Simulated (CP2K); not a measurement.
# MNDO run of CH7BClNSi (SMILES NBC[SiH2]Cl)

What is the vertical singlet–triplet gap of CH7BClNSi at MNDO? 

Program for the calculation: CP2K 2026.2.

2 further runs of the same task are left out: 1 that didn't finish, 1 set aside as unsound or not needed.

**1. The structure to begin with**

The species is CH7BClNSi (12 atoms), meant as a singlet with charge 0. As SMILES, `NBC[SiH2]Cl`. Geometry: a rough force-field guess. This is one conformer, not always the lowest.

Bond lengths: N1–B2 1.486 Å, B2–C3 1.569 Å, C3–Si4 1.872 Å, Si4–Cl5 2.135 Å, N1–H6 1.116 Å, N1–H7 1.026 Å, B2–H8 1.161 Å, C3–H9 1.164 Å, C3–H10 1.140 Å, Si4–H11 1.475 Å, Si4–H12 1.417 Å. Some angles: N1–B2–C3 120.4°, B2–C3–Si4 113.8°, C3–Si4–Cl5 107.2°, N1–B2–H8 121.9°, C3–B2–H8 117.7°, B2–N1–H6 106.5°, B2–N1–H7 110.8°, B2–C3–H9 110.8°, B2–C3–H10 109.4°, Si4–C3–H9 109.5°.

**2. Energy and gradient at MNDO**

Input file molecule.xyz:

```xyz
12

N     -1.596900    -0.511700     1.516800
B     -0.659900    -0.910000     0.434700
C      0.704400    -0.158000     0.249500
Si     0.912800     0.624200    -1.438600
Cl    -0.630700     2.084300    -1.651800
H     -1.858600     0.557200     1.331100
H     -1.127300    -0.524400     2.428900
H     -0.892300    -1.791600    -0.283700
H      0.844700     0.652200     1.073000
H      1.564300    -0.890100     0.406700
H      0.632800    -0.420400    -2.440900
H      2.183600     1.233100    -1.591700
```

Input file run.inp:

```
&GLOBAL
    PROJECT run
    RUN_TYPE ENERGY_FORCE
    PRINT_LEVEL MEDIUM
&END GLOBAL
&FORCE_EVAL
    METHOD QUICKSTEP
    &DFT
        # Quickstep
        &QS
            METHOD MNDO
            EPS_DEFAULT 1.0E-10
            &SE
                &COULOMB
                    CUTOFF [angstrom] 50
                    RC_RANGE [angstrom] 0
                &END COULOMB
                &EXCHANGE
                    CUTOFF [angstrom] 50
                    RC_RANGE [angstrom] 0
                &END EXCHANGE
            &END SE
        &END QS
        &POISSON
            PERIODIC NONE
            POISSON_SOLVER ANALYTIC
        &END POISSON
        # self-consistent field
        &SCF
            SCF_GUESS ATOMIC
            EPS_SCF 1.0E-06
            MAX_SCF 150
            ADDED_MOS 2
            &DIAGONALIZATION
                ALGORITHM STANDARD
            &END DIAGONALIZATION
            &MIXING
                METHOD DIRECT_P_MIXING
                ALPHA 0.4
            &END MIXING
        &END SCF
        &PRINT
            &MOMENTS
                PERIODIC F
                REFERENCE COM
                MAX_MOMENT 1
            &END MOMENTS
            &MO ON
                ENERGIES T
                OCCUPATION_NUMBERS T
                NDIGITS 6
                &EACH
                    QS_SCF 0
                &END EACH
                ADD_LAST NUMERIC
            &END MO
            &HIRSHFELD OFF
            &END HIRSHFELD
        &END PRINT
    &END DFT
    # structure
    &SUBSYS
        # vacuum box
        &CELL
            ABC 14 13.9 14.9
            PERIODIC NONE
        &END CELL
        &TOPOLOGY
            COORD_FILE_NAME molecule.xyz
            COORD_FILE_FORMAT XYZ
            &CENTER_COORDINATES
            &END CENTER_COORDINATES
        &END TOPOLOGY
    &END SUBSYS
    &PRINT
        &FORCES ON
        &END FORCES
    &END PRINT
&END FORCE_EVAL
```

Run with:

```sh
$ OMP_NUM_THREADS=1 cp2k.psmp -i run.inp -o run.out
```

Output:

```text
CP2K| version string:                                       CP2K version 2026.2
[...]
 GLOBAL| Method name                                                        CP2K
[...]
 GLOBAL| Run type                                                   ENERGY_FORCE
[...]
                             - Atoms:                                         12
[...]
                             - Spherical basis functions:                     27
[...]
 Number of electrons:                                                         30
[...]
     1 P_Mix/Diag. 0.40E+00    0.0     0.87215304       -27.8463077680 -2.78E+01
[...]
    17 DIIS/Diag.  0.98E-07    0.0     0.00000027       -34.8789530537 -1.88E-12
  *** SCF run converged in    17 steps ***
  Core-core repulsion energy [eV]:                           1946.87528215846964
  Core Hamiltonian energy [eV]:                             -1505.25463740384976
  Two-electron integral energy [eV]:                        -2781.45044962995280
  Electronic energy [eV]:                                   -2895.97986221882638
  Total energy [eV]:                                         -949.10458006035640
  Atomic reference energy [eV]:                               946.65177588512438
  Heat of formation [kcal/mol]:                               -56.56301248669570
[...]
 SE_DIPOLE| Moment [Debye]         -3.86410908       0.71134696      -0.51809877
 SE_DIPOLE| Derivative [a.u.]       0.00000000       0.00000000       0.00000000
 ENERGY| Total FORCE_EVAL ( QS ) energy [hartree]            -34.878953053748596
 FORCES| Atomic forces [hartree/bohr]
 FORCES|   Atom     x               y               z               |f|
 FORCES|      1 -1.29248525E-02  5.41206637E-02 -1.26326740E-02   5.70585883E-02
 FORCES|      2  1.98258237E-02  1.89507180E-02  1.71324316E-02   3.23374892E-02
 FORCES|      3  1.30702260E-02  1.98227442E-02  3.30230634E-03   2.39724263E-02
 FORCES|      4 -4.12418228E-03 -3.10013979E-02  2.95333873E-03   3.14136557E-02
 FORCES|      5  8.73970445E-03 -4.08536679E-03 -4.17612422E-04   9.65645152E-03
 FORCES|      6  1.69340258E-02 -6.72390429E-02  1.37281630E-02   7.06845993E-02
 FORCES|      7 -5.05168748E-03  2.74653284E-03 -1.61506606E-02   1.71437110E-02
 FORCES|      8 -6.76629923E-03 -2.53896973E-03  4.41204620E-04   7.24043052E-03
 FORCES|      9 -1.89802577E-03 -2.37249779E-02 -2.58578576E-02   3.51440732E-02
 FORCES|     10 -1.83324973E-02  1.15633663E-02 -3.73215880E-03   2.19936560E-02
 FORCES|     11  8.62918942E-03  2.75401163E-02  1.99361212E-02   3.50766282E-02
 FORCES|     12 -1.81014249E-02 -6.15438597E-03  1.29739798E-03   1.91630188E-02
 FORCES| Sum    -6.80011603E-16  1.04083409E-15 -1.94289029E-16
[...]
```

It took 1.1 s on 1 thread of Intel Xeon Platinum 8488C (Sapphire Rapids), shared host; peak memory 0.19 GiB.

**3. The triplet, same level**

molecule.xyz is that of step 2.

Input file gas.inp:

```
&GLOBAL
  PROJECT_NAME gas
  RUN_TYPE ENERGY_FORCE
  PRINT_LEVEL MEDIUM
&END GLOBAL
&FORCE_EVAL
  METHOD QS
  &DFT
    MULTIPLICITY 3
    UNRESTRICTED_KOHN_SHAM T
    &QS
      METHOD MNDO
      EPS_DEFAULT 1.0E-10
      &SE
        &COULOMB
          CUTOFF [angstrom] 50
          RC_RANGE [angstrom] 0
        &END COULOMB
        &EXCHANGE
          CUTOFF [angstrom] 50
          RC_RANGE [angstrom] 0
        &END EXCHANGE
      &END SE
    &END QS
    &POISSON
      PERIODIC NONE
      POISSON_SOLVER ANALYTIC
    &END POISSON
    &SCF
      SCF_GUESS ATOMIC
      EPS_SCF 1.0E-06
      MAX_SCF 100
      ADDED_MOS 8
      &DIAGONALIZATION
        ALGORITHM STANDARD
      &END DIAGONALIZATION
      &MIXING
        METHOD DIRECT_P_MIXING
        ALPHA 0.4
      &END MIXING
    &END SCF
    &PRINT
      &MOMENTS
        PERIODIC F
        REFERENCE COM
        MAX_MOMENT 1
      &END MOMENTS
      &MO ON
        ENERGIES T
        OCCUPATION_NUMBERS T
        NDIGITS 6
        &EACH
          QS_SCF 0
        &END EACH
        ADD_LAST NUMERIC
      &END MO
      &HIRSHFELD OFF
      &END HIRSHFELD
    &END PRINT
  &END DFT
  &SUBSYS
    &CELL
      ABC 14 13.9 14.9
      PERIODIC NONE
    &END CELL
    &TOPOLOGY
      COORD_FILE_NAME molecule.xyz
      COORD_FILE_FORMAT XYZ
      &CENTER_COORDINATES
      &END CENTER_COORDINATES
    &END TOPOLOGY
  &END SUBSYS
  &PRINT
    &FORCES ON
    &END FORCES
  &END PRINT
&END FORCE_EVAL
```

Run with:

```sh
$ OMP_NUM_THREADS=1 cp2k.psmp -i gas.inp > gas.out 2>&1
```

Output:

```text
CP2K| version string:                                       CP2K version 2026.2
[...]
 GLOBAL| Method name                                                        CP2K
[...]
 GLOBAL| Run type                                                   ENERGY_FORCE
[...]
                             - Atoms:                                         12
[...]
                             - Spherical basis functions:                     27
[...]
 Number of electrons:                                                         16
[...]
     1 P_Mix/Diag. 0.40E+00    0.0     0.43614852       -27.8463077680 -2.78E+01
[...]
    64 DIIS/Diag.  0.76E-06    0.0     0.00000081       -34.6854681367 -1.43E-11
  *** SCF run converged in    64 steps ***
  Core-core repulsion energy [eV]:                           1946.87528215846964
  Core Hamiltonian energy [eV]:                             -1498.56757753062652
  Two-electron integral energy [eV]:                        -2784.29458468147322
  Electronic energy [eV]:                                   -2890.71486987136313
  Total energy [eV]:                                         -943.83958771289338
  Atomic reference energy [eV]:                               946.65177588512438
  Heat of formation [kcal/mol]:                                64.85060499613428
[...]
 SE_DIPOLE| Moment [Debye]         -1.17410997       4.03139822      -6.41075870
 SE_DIPOLE| Derivative [a.u.]       0.00000000       0.00000000       0.00000000
 ENERGY| Total FORCE_EVAL ( QS ) energy [hartree]            -34.685468136739246
 FORCES| Atomic forces [hartree/bohr]
 FORCES|   Atom     x               y               z               |f|
 FORCES|      1  2.96425349E-02  7.16156987E-02 -2.27421681E-02   8.07755804E-02
 FORCES|      2 -5.11041971E-03  8.70065100E-03 -4.96118510E-03   1.12441574E-02
 FORCES|      3  1.45793994E-02  7.18712221E-03  5.16608877E-02   5.41577412E-02
 FORCES|      4 -9.31676121E-03 -1.43721027E-02 -3.69569266E-02   4.07329572E-02
 FORCES|      5 -4.38641218E-03  3.55517251E-03  4.17428307E-03   7.02171649E-03
 FORCES|      6  8.04551607E-03 -6.45130275E-02  1.39473673E-02   6.64920304E-02
 FORCES|      7 -1.64722932E-02 -5.45077564E-03 -7.90146125E-03   1.90651643E-02
 FORCES|      8 -3.91934831E-03 -5.05597593E-03  2.23662314E-03   6.77692163E-03
 FORCES|      9  1.23192063E-03 -1.90493702E-02 -2.88655693E-02   3.46066067E-02
 FORCES|     10 -1.40606801E-02  9.46594148E-03 -3.13923994E-03   1.72383758E-02
 FORCES|     11  9.65171121E-03  1.72331019E-02  2.30604394E-02   3.03631223E-02
 FORCES|     12 -9.88516749E-03 -9.31643589E-03  9.48694973E-03   1.65684860E-02
 FORCES| Sum    -7.11236625E-16  9.71445147E-17  3.46944695E-17
[...]
```

Wall time 1.6 s (1 thread of Intel Xeon Platinum 8488C (Sapphire Rapids), shared host); peak memory 0.19 GiB.

**4. Summary of results**

At MNDO:

```
                                          quantity           value
                             singlet: total energy    -34.87895 Eh
                            singlet: dipole moment          3.96 D
                              singlet: HOMO energy       -10.17 eV
                              singlet: LUMO energy         0.05 eV
                            singlet: HOMO–LUMO gap        10.22 eV
singlet: heat of formation at this unrelaxed shape  -56.6 kcal/mol
                 singlet: largest force on an atom      3.635 eV/Å
                             triplet: total energy    -34.68547 Eh
                            triplet: dipole moment          7.66 D
       triplet: HOMO energy (highest over α and β)        -5.26 eV
        triplet: LUMO energy (lowest over α and β)        -5.01 eV
triplet: heat of formation at this unrelaxed shape   64.9 kcal/mol
                 triplet: largest force on an atom      4.154 eV/Å
  vertical energy of the triplet above the singlet        5.265 eV
```

**Reading.** At this shape the triplet lies 5.26 eV (508 kJ/mol) above the singlet. The largest force (singlet) is 3.63 eV/Å: the shape isn't a stationary point for this species at this level.
